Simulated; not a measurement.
# AsF: one candidate structure, part 2 of 4

Aim: relax AsF from this start, wurtzite type (P6_3mc, No. 186), and see where it ends.

DFT PBE, scalar-relativistic, plane waves, PAW. Earlier steps stand in the parts before.

## (3) Rough relaxation on the coarse mesh (candidate A)

Input file input.yaml:

```yaml
crystal:
  lattice:
    - [3.6796023337, 0.0, 0.0]
    - [-1.8398011668, 3.1866290968, 0.0]
    - [0.0, 0.0, 5.8927562454]
  atoms:
    - { symbol: As, position: [0.3333333333, 0.6666666667, 0.0] }
    - { symbol: As, position: [0.6666666667, 0.3333333333, 0.5] }
    - { symbol: F, position: [0.3333333333, 0.6666666667, 0.3821] }
    - { symbol: F, position: [0.6666666667, 0.3333333333, 0.8821] }
basis:
  ecutwfc: 420
kpoints:
  mp_grid: { grid: [6, 6, 4] }
hamiltonian:
  xc: pbe
scf:
  occupations: { method: gaussian, width: 0.1 }
  lower_state_search: "off"
output:
  forces: true
  stress: true
  eigenvalues: true
relax:
  adjacent_minimum: "off"
  f_tol: 0.04
  max_steps: 70
  cell: { stress_tol: 0.4 }
```

Launch:

```sh
> dft run input.yaml --threads 1 --pin off --max-ram 2560MiB --backend cpu --events-out ev --progress --plain --runs-dir out
```

Log:

```text
Warning: RAYON_NUM_THREADS=1 ignored (pool sized by the plan → 1); use --threads N
Engine: dft, aarch64-unknown-linux-gnu
Pseudopotentials: kind: paw
Pseudopotential: As, paw, valence charge 15, recommended cutoff 420 eV (normal), As.paw
Pseudopotential: F, paw, valence charge 7, recommended cutoff 420 eV (normal), F.paw
Functional definition: PBE
  parameter kappa = 0.804
  parameter beta = 0.06672455060314922
  exchange = pbe_x(kappa = kappa, mu = beta*pi^2/3)
  correlation = pbe_c(beta = beta)
Crystal: 4 atoms, lattice volume = 69.096 Å³
Basis set: ecut = 420 eV, 1387 PW (Γ), exchange–correlation on 50×50×80 points (8 copies of the dense FFT grid, shifted against one another)
Bands: 27, of which v1, the nominal top of the filled ones, is band 22 counted from 1 (21 counted from 0)
Symmetry: 12 space group operations
Space group: P63mc (ITA 186), of the structure as read, at distance tolerance 4.1e-5 Å
k-points: 21 of 144 (time reversal used)
Non-local potential: As, projectors of the file, l = 0: 2, l = 1: 2, l = 2: 3, l = 3: 1
Non-local potential: F, projectors of the file, l = 0: 2, l = 1: 2, l = 2: 1
PAW form: soft (Blöchl's): semilocal exchange-correlation on the pseudo side does not see the compensation charge
PAW one-centre angular grid: As, 590 points (default); XC on 64 Gauss nodes
PAW one-centre angular grid: F, 110 points (default); XC on 64 Gauss nodes
Initial density: superposition of atomic densities (neutral atoms: chi_scale 0, normalization atom), corrected by the library's trained network
Initial wavefunctions: pseudopotential atomic-orbital guess
Functional: x = pbe(κ = 0.804, μ = 0.2195149727645171), c = pbe(β = 0.06672455060314922)
SCF iter   1: F=—  HF=-11323.163902 eV  |F-HF|=—  |Δ(HF+E_count)|=         —  Δρ=2.39e-3  dr2=3.93e-3  ethr=1.77e-3  ⟨swp⟩=5.3  Hψ=2369  notcnv=0
preconditioner: auto → LDOS  [insulator: Δε(μ)=0.102 eV  Ē_g=8.888 eV  σ=0.100 eV  W_gap=0.52  n_scr=22 (ndim 8)  ℏωp=20.0 eV  f_vac=0.026  D(μ)=1.84/eV (n_scr^D=10)  ε∞_Penn≈6.1  β→1.0]
SCF iter   2: F=—  HF=-11323.165776 eV  |F-HF|=—  |Δ(HF+E_count)|=   1.87e-3  Δρ=7.32e-4  dr2=4.98e-4  ethr=8.94e-6  ⟨swp⟩=2.5  Hψ=1068  notcnv=0
SCF iter   3: F=—  HF=-11323.165919 eV  |F-HF|=—  |Δ(HF+E_count)|=   1.42e-4  Δρ=3.64e-4  dr2=8.09e-5  ethr=1.13e-6  ⟨swp⟩=2.0  Hψ=1017  notcnv=0
SCF iter   4: F=—  HF=-11323.165844 eV  |F-HF|=—  |Δ(HF+E_count)|=   7.47e-5  Δρ=1.08e-4  dr2=8.89e-6  ethr=1.84e-7  ⟨swp⟩=2.0  Hψ=1019  notcnv=0
SCF iter   5: F=—  HF=-11323.165820 eV  |F-HF|=—  |Δ(HF+E_count)|=   2.35e-5  Δρ=3.33e-5  dr2=5.24e-7  ethr=2.02e-8  ⟨swp⟩=2.0  Hψ=1017  notcnv=0
SCF iter   6: F=-11323.165821 eV  HF=-11323.165821 eV  |F-HF|=6.84e-9  |Δ(HF+E_count)|=   5.31e-7  Δρ=5.17e-6  dr2=1.72e-8  ethr=2.27e-10  ⟨swp⟩=7.0  Hψ=2564  notcnv=0
SCF 1 converged in 6 iterations: F = -11323.165821 eV  dr2 = 1.72e-8
relax step   1: F+E_penalty+E_count = -11323.16582086 eV  Δ(F+E_penalty+E_count) = +0.000e0 eV  max|allowed force component| = 1.335e-1 eV/Å  Δτ_max = 0.0000 Å  P = +10.448 GPa  Ω = 69.096 Å³  (6 SCF iters, dr2 threshold 1.00e-7 eV, accepted)
Crystal: 4 atoms, lattice volume = 75.942 Å³
Basis set: ecut = 420 eV, 1509 PW (Γ), exchange–correlation on 50×50×80 points (8 copies of the dense FFT grid, shifted against one another)
Initial density: handed on by an earlier stage of this run
Initial wavefunctions: those handed on with the density
iter 1 solved again at ethr=2.74e-4 eV; its pass at ethr=3.10e-3 eV (dr2=1.21e-1 eV) is discarded
SCF iter   1: F=—  HF=-11323.482239 eV  |F-HF|=—  |Δ(HF+E_count)|=         —  Δρ=1.10e-2  dr2=1.23e-1  ethr=2.74e-4  ⟨swp⟩=1.0  Hψ=2880  notcnv=0
preconditioner: auto → LDOS  [metal: Δε(μ)=0.049 eV  Ē_g=8.497 eV  σ=0.100 eV  W_gap=0.27  n_scr=22 (ndim 8)  ℏωp=19.1 eV  f_vac=0.027  D(μ)=2.24/eV (n_scr^D=22)  β→1.0]
SCF iter   2: F=—  HF=-11323.448909 eV  |F-HF|=—  |Δ(HF+E_count)|=   3.33e-2  Δρ=3.37e-3  dr2=8.31e-3  ethr=2.74e-4  ⟨swp⟩=2.0  Hψ=819  notcnv=0
SCF iter   3: F=—  HF=-11323.447915 eV  |F-HF|=—  |Δ(HF+E_count)|=   9.94e-4  Δρ=1.56e-3  dr2=1.69e-3  ethr=1.89e-5  ⟨swp⟩=2.0  Hψ=1213  notcnv=0
SCF iter   4: F=—  HF=-11323.447604 eV  |F-HF|=—  |Δ(HF+E_count)|=   3.11e-4  Δρ=4.93e-4  dr2=1.84e-4  ethr=3.84e-6  ⟨swp⟩=2.3  Hψ=1002  notcnv=0
SCF iter   5: F=—  HF=-11323.447789 eV  |F-HF|=—  |Δ(HF+E_count)|=   1.85e-4  Δρ=1.02e-4  dr2=1.01e-5  ethr=4.19e-7  ⟨swp⟩=2.6  Hψ=1053  notcnv=0
SCF iter   6: F=—  HF=-11323.447790 eV  |F-HF|=—  |Δ(HF+E_count)|=   3.95e-7  Δρ=2.41e-5  dr2=5.07e-7  ethr=2.30e-8  ⟨swp⟩=2.0  Hψ=1020  notcnv=0
SCF iter   7: F=-11323.447790 eV  HF=-11323.447790 eV  |F-HF|=2.23e-8  |Δ(HF+E_count)|=   3.57e-7  Δρ=8.23e-6  dr2=5.44e-8  ethr=9.09e-10  ⟨swp⟩=6.8  Hψ=2609  notcnv=0
SCF 2 converged in 7 iterations: F = -11323.447790 eV  dr2 = 5.44e-8
relax step   2: F+E_penalty+E_count = -11323.44779027 eV  Δ(F+E_penalty+E_count) = -2.820e-1 eV  max|allowed force component| = 2.327e-1 eV/Å  Δτ_max = 0.0198 Å  P = +2.339 GPa  Ω = 75.942 Å³  energy of the carried Pulay correction = -1.429e-2 eV  (7 SCF iters, dr2 threshold 4.00e-7 eV, accepted)
Crystal: 4 atoms, lattice volume = 78.461 Å³
Basis set: ecut = 420 eV, 1581 PW (Γ), exchange–correlation on 50×50×80 points (8 copies of the dense FFT grid, shifted against one another)
iter 1 solved again at ethr=2.12e-4 eV; its pass at ethr=3.10e-3 eV (dr2=9.31e-2 eV) is discarded
SCF iter   1: F=—  HF=-11323.611519 eV  |F-HF|=—  |Δ(HF+E_count)|=         —  Δρ=1.20e-2  dr2=9.48e-2  ethr=2.12e-4  ⟨swp⟩=1.0  Hψ=3277  notcnv=0
preconditioner: auto → LDOS  [metal: Δε(μ)=0.093 eV  Ē_g=8.262 eV  σ=0.100 eV  W_gap=0.48  n_scr=22 (ndim 8)  ℏωp=18.7 eV  f_vac=0.037  D(μ)=1.48/eV (n_scr^D=2)  β→1.0]
SCF iter   2: F=—  HF=-11323.589424 eV  |F-HF|=—  |Δ(HF+E_count)|=   2.21e-2  Δρ=7.11e-3  dr2=3.24e-2  ethr=2.12e-4  ⟨swp⟩=4.0  Hψ=1211  notcnv=0
SCF iter   3: F=—  HF=-11323.579283 eV  |F-HF|=—  |Δ(HF+E_count)|=   1.01e-2  Δρ=7.64e-4  dr2=3.66e-4  ethr=7.35e-5  ⟨swp⟩=2.0  Hψ=895  notcnv=0  defer=1
SCF iter   4: F=—  HF=-11323.579437 eV  |F-HF|=—  |Δ(HF+E_count)|=   1.55e-4  Δρ=2.36e-4  dr2=2.88e-5  ethr=8.31e-7  ⟨swp⟩=2.0  Hψ=1035  notcnv=0  defer=1
SCF iter   5: F=—  HF=-11323.579435 eV  |F-HF|=—  |Δ(HF+E_count)|=   2.70e-6  Δρ=6.18e-5  dr2=3.55e-6  ethr=6.54e-8  ⟨swp⟩=2.0  Hψ=1027  notcnv=0  defer=1
SCF iter   6: F=—  HF=-11323.579436 eV  |F-HF|=—  |Δ(HF+E_count)|=   1.70e-6  Δρ=2.47e-5  dr2=4.23e-7  ethr=8.07e-9  ⟨swp⟩=2.0  Hψ=1027  notcnv=0  defer=1
SCF iter   7: F=-11323.579437 eV  HF=-11323.579437 eV  |F-HF|=2.06e-9  |Δ(HF+E_count)|=   3.73e-7  Δρ=3.85e-6  dr2=1.22e-8  ethr=9.09e-10  ⟨swp⟩=6.5  Hψ=2560  notcnv=0
SCF 3 converged in 7 iterations: F = -11323.579437 eV  dr2 = 1.22e-8
relax step   3: F+E_penalty+E_count = -11323.57943673 eV  Δ(F+E_penalty+E_count) = -1.316e-1 eV  max|allowed force component| = 5.824e-1 eV/Å  Δτ_max = 0.0487 Å  P = -0.867 GPa  Ω = 78.461 Å³  energy of the carried Pulay correction = -1.921e-2 eV  (7 SCF iters, dr2 threshold 4.00e-7 eV, accepted)
[... from here on, the SCF cycles and remarks between the steps are left out ...]
relax step   4: F+E_penalty+E_count = -11323.89317473 eV  Δ(F+E_penalty+E_count) = -3.137e-1 eV  max|allowed force component| = 1.039e0 eV/Å  Δτ_max = 0.0640 Å  P = -3.112 GPa  Ω = 78.251 Å³  energy of the carried Pulay correction = -1.881e-2 eV  (7 SCF iters, dr2 threshold 4.00e-7 eV, accepted)
relax step   5: F+E_penalty+E_count = -11324.43542435 eV  Δ(F+E_penalty+E_count) = -5.422e-1 eV  max|allowed force component| = 1.431e0 eV/Å  Δτ_max = 0.0664 Å  P = -5.629 GPa  Ω = 76.387 Å³  energy of the carried Pulay correction = -1.517e-2 eV  (6 SCF iters, dr2 threshold 4.00e-7 eV, accepted)
relax step   6: F+E_penalty+E_count = -11325.15861022 eV  Δ(F+E_penalty+E_count) = -7.232e-1 eV  max|allowed force component| = 1.733e0 eV/Å  Δτ_max = 0.0604 Å  P = -8.335 GPa  Ω = 72.963 Å³  energy of the carried Pulay correction = -8.239e-3 eV  (7 SCF iters, dr2 threshold 4.00e-7 eV, accepted)
relax step   7: F+E_penalty+E_count = -11325.84243412 eV  Δ(F+E_penalty+E_count) = -6.838e-1 eV  max|allowed force component| = 1.693e0 eV/Å  Δτ_max = 0.0511 Å  P = -10.194 GPa  Ω = 68.024 Å³  energy of the carried Pulay correction = +2.366e-3 eV  (7 SCF iters, dr2 threshold 4.00e-7 eV, accepted)
relax step   8: F+E_penalty+E_count = -11326.55044407 eV  Δ(F+E_penalty+E_count) = -7.080e-1 eV  max|allowed force component| = 1.211e0 eV/Å  Δτ_max = 0.0613 Å  P = -3.297 GPa  Ω = 60.955 Å³  energy of the carried Pulay correction = +1.895e-2 eV  (7 SCF iters, dr2 threshold 4.00e-7 eV, accepted)
relax step   9: F+E_penalty+E_count = -11326.27504836 eV  Δ(F+E_penalty+E_count) = +2.754e-1 eV  max|allowed force component| = 2.721e0 eV/Å  Δτ_max = 0.0960 Å  P = +10.274 GPa  Ω = 57.435 Å³  energy of the carried Pulay correction = +2.790e-2 eV  (7 SCF iters, dr2 threshold 4.00e-7 eV, rejected (line search))
relax step  10: F+E_penalty+E_count = -11326.69082329 eV  Δ(F+E_penalty+E_count) = -1.404e-1 eV  max|allowed force component| = 1.218e-1 eV/Å  Δτ_max = 0.0437 Å  P = +0.019 GPa  Ω = 60.748 Å³  energy of the carried Pulay correction = +1.946e-2 eV  (8 SCF iters, accepted)
relax step  11: F+E_penalty+E_count = -11326.69173805 eV  Δ(F+E_penalty+E_count) = -9.148e-4 eV  max|allowed force component| = 6.120e-4 eV/Å  Δτ_max = 0.0046 Å  P = +0.218 GPa  Ω = 60.829 Å³  energy of the carried Pulay correction = +1.926e-2 eV  (4 SCF iters, dr2 threshold 4.00e-7 eV, accepted)
relax step  12: F+E_penalty+E_count = -11326.69205169 eV  Δ(F+E_penalty+E_count) = -3.136e-4 eV  max|allowed force component| = 1.558e-2 eV/Å  Δτ_max = 0.0005 Å  P = -0.128 GPa  Ω = 60.826 Å³  energy of the carried Pulay correction = +1.926e-2 eV  (4 SCF iters, dr2 threshold 4.00e-7 eV, accepted)
relax step  13: F+E_penalty+E_count = -11327.09777328 eV  Δ(F+E_penalty+E_count) = -4.057e-1 eV  max|allowed force component| = 3.185e-1 eV/Å  Δτ_max = 0.0000 Å  P = +5.762 GPa  Ω = 60.826 Å³  stress off target by 1.59e1 GPa  SCF on the basis re-selected at this cell (its energy is not comparable with the rows above)  (8 SCF iters)
relax step  14: F+E_penalty+E_count = -11327.27221750 eV  Δ(F+E_penalty+E_count) = -1.744e-1 eV  max|allowed force component| = 3.197e-1 eV/Å  Δτ_max = 0.0211 Å  P = +3.283 GPa  Ω = 62.040 Å³  energy of the carried Pulay correction = -2.092e-3 eV  (6 SCF iters, dr2 threshold 4.00e-7 eV, accepted)
relax step  15: F+E_penalty+E_count = -11327.37893960 eV  Δ(F+E_penalty+E_count) = -1.067e-1 eV  max|allowed force component| = 8.894e-2 eV/Å  Δτ_max = 0.0332 Å  P = +1.170 GPa  Ω = 64.824 Å³  energy of the carried Pulay correction = -7.980e-3 eV  (7 SCF iters, dr2 threshold 4.00e-7 eV, accepted)
relax step  16: F+E_penalty+E_count = -11327.39745205 eV  Δ(F+E_penalty+E_count) = -1.851e-2 eV  max|allowed force component| = 6.223e-2 eV/Å  Δτ_max = 0.0186 Å  P = +0.670 GPa  Ω = 66.155 Å³  energy of the carried Pulay correction = -1.052e-2 eV  (6 SCF iters, dr2 threshold 4.00e-7 eV, accepted)
relax step  17: F+E_penalty+E_count = -11327.39768762 eV  Δ(F+E_penalty+E_count) = -2.356e-4 eV  max|allowed force component| = 4.139e-2 eV/Å  Δτ_max = 0.0040 Å  P = -0.256 GPa  Ω = 66.923 Å³  energy of the carried Pulay correction = -1.206e-2 eV  (5 SCF iters, dr2 threshold 4.00e-7 eV, accepted)
relax step  18: F+E_penalty+E_count = -11327.39819073 eV  Δ(F+E_penalty+E_count) = -5.031e-4 eV  max|allowed force component| = 3.529e-3 eV/Å  Δτ_max = 0.0001 Å  P = -0.006 GPa  Ω = 66.769 Å³  energy of the carried Pulay correction = -1.173e-2 eV  (4 SCF iters, dr2 threshold 4.00e-7 eV, accepted)
relax step  19: F+E_penalty+E_count = -11327.43539889 eV  Δ(F+E_penalty+E_count) = -3.721e-2 eV  max|allowed force component| = 8.438e-3 eV/Å  Δτ_max = 0.0000 Å  P = +0.936 GPa  Ω = 66.769 Å³  stress off target by 1.85e0 GPa  SCF on the basis re-selected at this cell (its energy is not comparable with the rows above)  (6 SCF iters)
relax step  20: F+E_penalty+E_count = -11327.43989580 eV  Δ(F+E_penalty+E_count) = -4.497e-3 eV  max|allowed force component| = 3.034e-3 eV/Å  Δτ_max = 0.0105 Å  P = +0.284 GPa  Ω = 68.185 Å³  energy of the carried Pulay correction = -3.355e-3 eV  (6 SCF iters, dr2 threshold 4.00e-7 eV, accepted)
relax step  21: F+E_penalty+E_count = -11327.43891975 eV  Δ(F+E_penalty+E_count) = +9.761e-4 eV  max|allowed force component| = 5.396e-4 eV/Å  Δτ_max = 0.0054 Å  P = +0.000 GPa  Ω = 68.914 Å³  energy of the carried Pulay correction = -5.351e-3 eV  (6 SCF iters, dr2 threshold 4.00e-7 eV, accepted)
iter 1 solved again at ethr=5.39e-8 eV; its pass at ethr=3.10e-3 eV (dr2=2.37e-5 eV) is discarded
SCF iter   1: F=—  HF=-11327.444228 eV  |F-HF|=—  |Δ(HF+E_count)|=         —  Δρ=3.65e-4  dr2=1.05e-5  ethr=5.39e-8  ⟨swp⟩=2.6  Hψ=3691  notcnv=0
preconditioner: auto → LDOS  [metal: Δε(μ)=0.075 eV  Ē_g=9.847 eV  σ=0.100 eV  W_gap=0.39  n_scr=24 (ndim 8)  ℏωp=20.0 eV  f_vac=0.064  D(μ)=3.92/eV (n_scr^D=38)  β→1.0]
SCF iter   2: F=—  HF=-11327.444744 eV  |F-HF|=—  |Δ(HF+E_count)|=   5.16e-4  Δρ=1.23e-4  dr2=4.77e-6  ethr=2.38e-8  ⟨swp⟩=2.1  Hψ=852  notcnv=0
SCF iter   3: F=—  HF=-11327.444741 eV  |F-HF|=—  |Δ(HF+E_count)|=   2.72e-6  Δρ=1.44e-5  dr2=3.84e-8  ethr=1.08e-8  ⟨swp⟩=2.0  Hψ=808  notcnv=0
SCF iter   4: F=—  HF=-11327.444742 eV  |F-HF|=—  |Δ(HF+E_count)|=   9.97e-7  Δρ=2.98e-6  dr2=5.40e-9  ethr=5.82e-12  ⟨swp⟩=5.7  Hψ=2445  notcnv=0
SCF iter   5: F=-11327.444742 eV  HF=-11327.444742 eV  |F-HF|=8.37e-11  |Δ(HF+E_count)|=  7.44e-10  Δρ=1.20e-6  dr2=8.40e-10  ethr=5.82e-12  ⟨swp⟩=4.1  Hψ=2052  notcnv=0
SCF 22 converged in 5 iterations: F = -11327.444742 eV  dr2 = 8.40e-10
relax step  22: F+E_penalty+E_count = -11327.44474193 eV  Δ(F+E_penalty+E_count) = -5.822e-3 eV  max|allowed force component| = 1.042e-3 eV/Å  Δτ_max = 0.0000 Å  P = +0.037 GPa  Ω = 68.914 Å³  stress off target by 1.23e-1 GPa  SCF on the basis re-selected at this cell (its energy is not comparable with the rows above)  (5 SCF iters)
basis re-selected at this cell: Δ(F+E_penalty+E_count) = -5.822e-3 eV, ΔP = +0.037 GPa vs the last step (what re-selecting the basis moved, of the pressure what is left beyond the Pulay correction that the steps carried, after the strain that the cell walked since its last selection, with what the two solves' SCF thresholds leave and, on support functions, any second-order correction that the steps lacked; it is no measure of the basis error at this ecutwfc). This SCF's stress stands 1.23e-1 GPa from its target on what of the cell is left free (relax.cell.stress_tol is 4.00e-1 GPa) and its largest allowed force component is 1.04e-3 eV/Å (relax.f_tol is 4.00e-2 eV/Å): within both
SCF converged after 5 iterations
Free energy (F): -11327.444742 eV
Harris-Foulkes:  -11327.444742 eV  (|F-HF|=8.37e-11)
Internal energy: -11327.425146 eV  (E = F + TS)
E sigma→0 (E₀):  -11327.434944 eV
Entropy (-TS):   -0.019596 eV (-4.899 meV/atom)
Fermi energy:    7.431772 eV
--- Per-component energies (eV) ---
  E_band       = -631.596349
  E_kinetic    = 612.543231
  E_local      = -4769.654522  (includes V_loc(G=0)·N_el)
  E_nonlocal   = -1194.719658
  E_hartree    = 2371.757112
  E_xc         = -315.360422
  E_vxc        = -359.202345  (∫ρ·V_xc dr)
  E_paw        = -4068.741116  (= ΣΔE_a)
  E_vpaw       = 335.917347  (= ΣTr[D̂ρ^β])
  E_aug_tail   = 0.004133  (compensation charges beyond the density's cutoff)
  E_ewald      = -3963.253902
  E_smearing   = -0.019596  (= −TS)
  E_closure    = 0.000000  (closes the sum)
  Σ components = -11327.444742   (vs F -11327.444742, Δ=0.00e0)
--- Forces (eV/Å), atoms counted from 1 ---
  atom   1  As    -0.00000000     0.00000000    -0.00104822
  atom   2  As     0.00000000    -0.00000000    -0.00104822
  atom   3  F     -0.00000000    -0.00000000     0.00103666
  atom   4  F      0.00000000     0.00000000     0.00103666
  max |Σ_I F_I| component: 2.31e-5 eV/Å
--- Stress (GPa, compression-positive) ---
       -0.005506      -0.000000      -0.000000
       -0.000000      -0.005506       0.000000
       -0.000000       0.000000       0.123402
  P = ⅓ Tr σ = 0.0375 GPa (0.375 kbar)
--- Band table (eV; the first three rows and the last of 21) ---
  k-point 0: bands = ["-29.4516", "-29.4504", "-29.3610", "-29.3610", "-29.3609", "-29.3609", "-29.2735", "-29.2735", "-29.2735", "-29.2735", "-17.4796", "-17.4510", "-5.9664", "-5.2283", "-0.4995", "1.5731", "2.5105", "2.5105", "2.5355", "2.5355", "6.7156", "9.5200", "12.1108", "12.1108", "12.2551", "12.2551", "14.5837"]
  k-point 1: bands = ["-29.4514", "-29.4506", "-29.3610", "-29.3610", "-29.3609", "-29.3609", "-29.2735", "-29.2735", "-29.2735", "-29.2735", "-17.4755", "-17.4553", "-5.8754", "-5.3585", "-0.2200", "1.2186", "2.5138", "2.5138", "2.5317", "2.5317", "7.1385", "9.0682", "12.1315", "12.1315", "12.2335", "12.2335", "15.0825"]
  k-point 2: bands = ["-29.4510", "-29.4510", "-29.3610", "-29.3610", "-29.3610", "-29.3610", "-29.2735", "-29.2735", "-29.2735", "-29.2735", "-17.4654", "-17.4654", "-5.6358", "-5.6358", "0.4658", "0.4658", "2.5226", "2.5226", "2.5226", "2.5226", "8.0918", "8.0918", "12.1821", "12.1821", "12.1821", "12.1821", "16.2015"]
  k-point 20: bands = ["-29.4345", "-29.4345", "-29.3690", "-29.3690", "-29.3690", "-29.3690", "-29.2587", "-29.2587", "-29.2587", "-29.2587", "-17.1871", "-17.1871", "-2.6954", "-2.6954", "1.1362", "1.1362", "1.1772", "1.1772", "1.8810", "1.8810", "4.8797", "4.8797", "5.0486", "5.0486", "11.4271", "11.4271", "16.0243"]
--- Relaxed structure (19 steps of the walk, 18 accepted, 3 SCFs on fresh bases) ---
  F+E_penalty+E_count = -11327.44474193 eV   max|allowed force component| = 1.042e-3 eV/Å   (the final SCF, on the basis selected at the relaxed cell)
  cell:  # Å, volume = 68.9142 Å³
    - [3.038610882342377, -2.3838859842549353e-11, -6.902513844338446e-34]
    - [-1.519305441150544, 2.6315142163362664, 1.300849047608829e-32]
    - [-1.8424693686497564e-33, 2.268016889338797e-32, 8.618426554366838]
  atoms:
    - { symbol: As, position: [0.3333333333333334, 0.6666666666666667, 0.085538419945971] }
    - { symbol: As, position: [0.6666666666666667, 0.33333333333333337, 0.585538419945971] }
    - { symbol: F, position: [0.3333333333333334, 0.6666666666666667, 0.296561580054029] }
    - { symbol: F, position: [0.6666666666666667, 0.33333333333333337, 0.796561580054029] }
```

Wall time 86 s (1 thread of Arm Neoverse V2, shared host); peak memory 0.32 GiB.

Step by step:

```csv
step,energy from step 1 (eV/cell),largest force component (eV/Å),pressure (GPa),volume (Å³)
1,0.0000,0.1335,10.45,69.10
2,-0.2820,0.2327,2.34,75.94
3,-0.4136,0.5824,-0.87,78.46
4,-0.7274,1.0386,-3.11,78.25
5,-1.2696,1.4310,-5.63,76.39
6,-1.9928,1.7326,-8.34,72.96
7,-2.6766,1.6934,-10.19,68.02
8,-3.3846,1.2114,-3.30,60.95
9,-3.1092,2.7207,10.27,57.44
10,-3.5250,0.1218,0.02,60.75
11,-3.5259,0.0006,0.22,60.83
12,-3.5262,0.0156,-0.13,60.83
13,-3.9320,0.3185,5.76,60.83
14,-4.1064,0.3197,3.28,62.04
15,-4.2131,0.0889,1.17,64.82
16,-4.2316,0.0622,0.67,66.16
17,-4.2319,0.0414,-0.26,66.92
18,-4.2324,0.0035,-0.01,66.77
19,-4.2696,0.0084,0.94,66.77
20,-4.2741,0.0030,0.28,68.18
21,-4.2731,0.0005,0.00,68.91
22,-4.2789,0.0010,0.04,68.91
```

Step 1 is the start. Steps 13, 19, 22 each repeat the geometry before them on a plane-wave basis chosen anew, so the energy can jump there without any move. Step 9 was tried and not accepted. The walk judges its steps with a correction for the finite basis (Pulay term) that this column leaves out, so accepted steps can climb here and lower ones be refused.

|  | before | after | change |
| --- | --- | --- | --- |
| a (Å) | 3.680 | 3.039 | -17.4 % |
| b (Å) | 3.680 | 3.039 | -17.4 % |
| c (Å) | 5.893 | 8.618 | +46.3 % |
| volume (Å³/atom) | 17.27 | 17.23 | -0.3 % |
| shortest distance (Å) | 2.235 | 1.819 | -18.6 % |
| space group (0.01 Å) | P6_3mc | P6_3mc | same |

Forces and stress were held to the start's 12 operations: a distortion of lower symmetry was not tested.

(Part 2 of 4 ends here.)
